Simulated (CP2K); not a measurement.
# PM6 run of CH5BO2Si (SMILES O=C([SiH3])BO)

What is the vertical electron affinity of CH5BO2Si at PM6? 

The results are computed with CP2K 2026.2.

1 further run of the same task is left out (set aside as unsound or not needed).

## 1. The system as given

CH5BO2Si has 10 atoms, charge 0, and is taken as a singlet. SMILES: `O=C([SiH3])BO`. The coordinates come from a GFN2-xTB relaxation. This is one conformer, not always the lowest.

Bond lengths: O1–C2 1.228 Å, C2–Si3 1.922 Å, C2–B4 1.625 Å, B4–O5 1.318 Å, Si3–H6 1.459 Å, Si3–H7 1.464 Å, Si3–H8 1.463 Å, B4–H9 1.168 Å, O5–H10 0.969 Å. Some angles: O1–C2–Si3 119.4°, O1–C2–B4 116.3°, Si3–C2–B4 124.3°, C2–B4–O5 115.4°, C2–Si3–H6 108.7°, C2–Si3–H7 106.7°, C2–Si3–H8 107.1°, C2–B4–H9 124.8°, O5–B4–H9 119.8°, B4–O5–H10 112.9°.

## 2. Energy and gradient at PM6

Input file calc.inp:

```
&GLOBAL
   PROJECT calc
   RUN_TYPE ENERGY_FORCE
   PRINT_LEVEL MEDIUM
&END
&FORCE_EVAL
   METHOD QS
   &DFT
      ! Quickstep
      &QS
         METHOD PM6
         EPS_DEFAULT 1.0E-10
         &SE
            &COULOMB
               CUTOFF [angstrom] 50
               RC_RANGE [angstrom] 0
            &END
            &EXCHANGE
               CUTOFF [angstrom] 50
               RC_RANGE [angstrom] 0
            &END
         &END
      &END
      ! cluster boundary conditions
      &POISSON
         PERIODIC NONE
         POISSON_SOLVER ANALYTIC
      &END
      &SCF
         SCF_GUESS ATOMIC
         EPS_SCF 1.0E-07
         MAX_SCF 30
         &OT
            MINIMIZER DIIS
            PRECONDITIONER FULL_ALL
         &END
         &OUTER_SCF
            EPS_SCF 1.0E-07
            MAX_SCF 10
         &END
      &END
      ! extra output
      &PRINT
         &MOMENTS
            PERIODIC F
            REFERENCE COM
            MAX_MOMENT 1
         &END
         &MO_CUBES
            NLUMO 1
            NHOMO -1
            WRITE_CUBE F
         &END
         &HIRSHFELD OFF
         &END
      &END
   &END
   &SUBSYS
      ! vacuum box
      &CELL
         ABC 10.4 11.2 13.2
         PERIODIC NONE
      &END
      &COORD
         O      0.208840     1.677820     0.162160
         C      0.054260     0.465340     0.044190
         Si    -0.090380    -0.624890     1.620080
         B     -0.007690    -0.107870    -1.474710
         O      0.117430     0.796530    -2.425880
         H     -0.129260     0.245880     2.790110
         H      1.082430    -1.500510     1.635730
         H     -1.314750    -1.414960     1.486150
         H     -0.153600    -1.231920    -1.757640
         H      0.232710     1.694570    -2.080190
      &END
      &TOPOLOGY
         &CENTER_COORDINATES
         &END
      &END
   &END
   ! extra output
   &PRINT
      &FORCES ON
      &END
   &END
&END
```

Command:

```bash
$ OMP_NUM_THREADS=1 cp2k.psmp -i calc.inp > calc.out 2>&1
```

Output (excerpt; [...] marks lines left out):

```text
CP2K| version string:                                       CP2K version 2026.2
[...]
 GLOBAL| Method name                                                        CP2K
[...]
 GLOBAL| Run type                                                   ENERGY_FORCE
[...]
                             - Atoms:                                         10
[...]
                             - Spherical basis functions:                     30
[...]
 Number of electrons:                                                         28
[...]
     1 OT DIIS     0.15E+00    0.0     0.31360417       -27.3599026579 -2.74E+01
[...]
    14 OT DIIS     0.15E+00    0.0     0.00000008       -33.1472527828 -4.48E-12
  *** SCF run converged in    14 steps ***
  Core-core repulsion energy [eV]:                           1742.69016503139437
  Core Hamiltonian energy [eV]:                             -1462.95890304669297
  Two-electron integral energy [eV]:                        -2363.42776249425833
  Electronic energy [eV]:                                   -2644.67278429382259
  Total energy [eV]:                                         -901.98261926242776
  Atomic reference energy [eV]:                               898.11321891139801
  Heat of formation [kcal/mol]:                               -89.23049894540600
[...]
 SE_DIPOLE| Moment [Debye]          0.19928707       1.47465566      -1.08593689
 SE_DIPOLE| Derivative [a.u.]       0.00000000       0.00000000       0.00000000
 *** WARNING in qs_scf_post_se.F:140 :: Printing of MO cube files not ***
 *** implemented for Semi-Empirical method.                           ***
 ENERGY| Total FORCE_EVAL ( QS ) energy [hartree]            -33.147252782776839
 FORCES| Atomic forces [hartree/bohr]
 FORCES|   Atom     x               y               z               |f|
 FORCES|      1 -1.83939960E-03 -1.48938469E-02 -1.10512095E-02   1.86370411E-02
 FORCES|      2  3.06420044E-03  2.42038712E-02  9.35712944E-03   2.61299173E-02
 FORCES|      3 -5.87198091E-04 -7.52446739E-03 -4.90378990E-03   9.00053146E-03
 FORCES|      4 -2.69402831E-03 -1.83513037E-02  2.69468840E-02   3.27133412E-02
 FORCES|      5  1.94486275E-03  1.33101956E-02 -1.93014133E-02   2.35263332E-02
 FORCES|      6 -3.50730678E-04  4.36355080E-03  5.69305542E-03   7.18153658E-03
 FORCES|      7  5.50946119E-03 -3.44644514E-03  3.57570439E-04   6.50845630E-03
 FORCES|      8 -5.82900200E-03 -3.01758842E-03 -5.81297128E-05   6.56402950E-03
 FORCES|      9 -8.40601767E-04 -7.03984418E-03 -3.50837157E-03   7.91041645E-03
 FORCES|     10  1.62243605E-03  1.23958782E-02 -3.53172531E-03   1.29908883E-02
 FORCES| Sum    -1.11022302E-16 -2.78596590E-15  2.77555756E-16
 FORCES| Total atomic force                                       2.80195809E-15
[...]
```

It took 0.46 s on 1 thread of Arm Neoverse V2, shared host.

## 3. The doublet anion at the same level

Input file run.inp:

```
&GLOBAL
   PROJECT run
   RUN_TYPE ENERGY_FORCE
   PRINT_LEVEL MEDIUM
&END GLOBAL
&FORCE_EVAL
   METHOD Quickstep
   &DFT
      CHARGE -1
      MULTIPLICITY 2
      UKS T
      &QS
         METHOD PM6
         EPS_DEFAULT 1.0E-10
         &SE
            &COULOMB
               CUTOFF [angstrom] 50
               RC_RANGE [angstrom] 0
            &END COULOMB
            &EXCHANGE
               CUTOFF [angstrom] 50
               RC_RANGE [angstrom] 0
            &END EXCHANGE
         &END SE
      &END QS
      &POISSON
         PERIODIC NONE
         POISSON_SOLVER ANALYTIC
      &END POISSON
      &SCF
         SCF_GUESS ATOMIC
         EPS_SCF 1.0E-07
         MAX_SCF 150
         &DIAGONALIZATION
            ALGORITHM STANDARD
         &END DIAGONALIZATION
         &MIXING
            METHOD DIRECT_P_MIXING
            ALPHA 0.4
         &END MIXING
      &END SCF
      &PRINT
         &MOMENTS
            PERIODIC F
            REFERENCE COM
            MAX_MOMENT 1
         &END MOMENTS
         &MO ON
            ENERGIES T
            OCCUPATION_NUMBERS T
            NDIGITS 6
            &EACH
               QS_SCF 0
            &END EACH
            ADD_LAST NUMERIC
         &END MO
         &HIRSHFELD OFF
         &END HIRSHFELD
      &END PRINT
   &END DFT
   &SUBSYS
      &CELL
         ABC [angstrom] 10.4 11.2 13.2
         PERIODIC NONE
      &END CELL
      &COORD
         O      0.208840     1.677820     0.162160
         C      0.054260     0.465340     0.044190
         Si    -0.090380    -0.624890     1.620080
         B     -0.007690    -0.107870    -1.474710
         O      0.117430     0.796530    -2.425880
         H     -0.129260     0.245880     2.790110
         H      1.082430    -1.500510     1.635730
         H     -1.314750    -1.414960     1.486150
         H     -0.153600    -1.231920    -1.757640
         H      0.232710     1.694570    -2.080190
      &END COORD
      &TOPOLOGY
         &CENTER_COORDINATES
         &END CENTER_COORDINATES
      &END TOPOLOGY
   &END SUBSYS
   &PRINT
      &FORCES ON
      &END FORCES
   &END PRINT
&END FORCE_EVAL
```

Command:

```bash
$ OMP_NUM_THREADS=1 cp2k.psmp -i run.inp -o run.out
```

Output (excerpt; [...] marks lines left out):

```text
CP2K| version string:                                       CP2K version 2026.2
[...]
 GLOBAL| Method name                                                        CP2K
[...]
 GLOBAL| Run type                                                   ENERGY_FORCE
[...]
                             - Atoms:                                         10
[...]
                             - Spherical basis functions:                     30
[...]
 Number of electrons:                                                         15
[...]
     1 P_Mix/Diag. 0.40E+00    0.0     0.37856367       -26.8885912653 -2.69E+01
[...]
    27 DIIS/Diag.  0.13E-06    0.0     0.00000005       -33.1964798358 -2.13E-13
  *** SCF run converged in    27 steps ***
  Core-core repulsion energy [eV]:                           1742.69016503139437
  Core Hamiltonian energy [eV]:                             -1497.83982945039315
  Two-electron integral energy [eV]:                        -2296.34498215791791
  Electronic energy [eV]:                                   -2646.01232052935211
  Total energy [eV]:                                         -903.32215549795774
  Atomic reference energy [eV]:                               898.11321891139801
  Heat of formation [kcal/mol]:                              -120.12094082485036
[...]
 SE_DIPOLE| Moment [Debye]          0.21127287       1.70179123      -0.74719935
 SE_DIPOLE| Derivative [a.u.]       0.00000000       0.00000000       0.00000000
 ENERGY| Total FORCE_EVAL ( QS ) energy [hartree]            -33.196479835784281
[...]
```

It took 0.24 s on 1 thread of Arm Neoverse V2, shared host.

## 4. What came out

At PM6:

| quantity | value |
| --- | --- |
| singlet CH5BO2Si: total energy | -33.14725 Eh |
| singlet CH5BO2Si: dipole moment | 1.84 D |
| singlet CH5BO2Si: heat of formation at this unrelaxed shape | -89.2 kcal/mol |
| singlet CH5BO2Si: largest force on an atom | 1.682 eV/Å |
| doublet anion: total energy | -33.19648 Eh |
| doublet anion: HOMO energy (highest over α and β) | -1.87 eV |
| doublet anion: heat of formation at this unrelaxed shape | -120.1 kcal/mol |
| doublet anion: largest force on an atom | 4.416 eV/Å |
| vertical electron affinity (to the doublet anion) | 1.340 eV |

**Reading.** At fixed nuclei the extra electron is bound by 1.34 eV (31 kcal/mol). The largest force (singlet CH5BO2Si) is 1.68 eV/Å: the shape isn't a stationary point for this species at this level. A minimal valence basis can't be trusted even for the sign of an electron affinity.
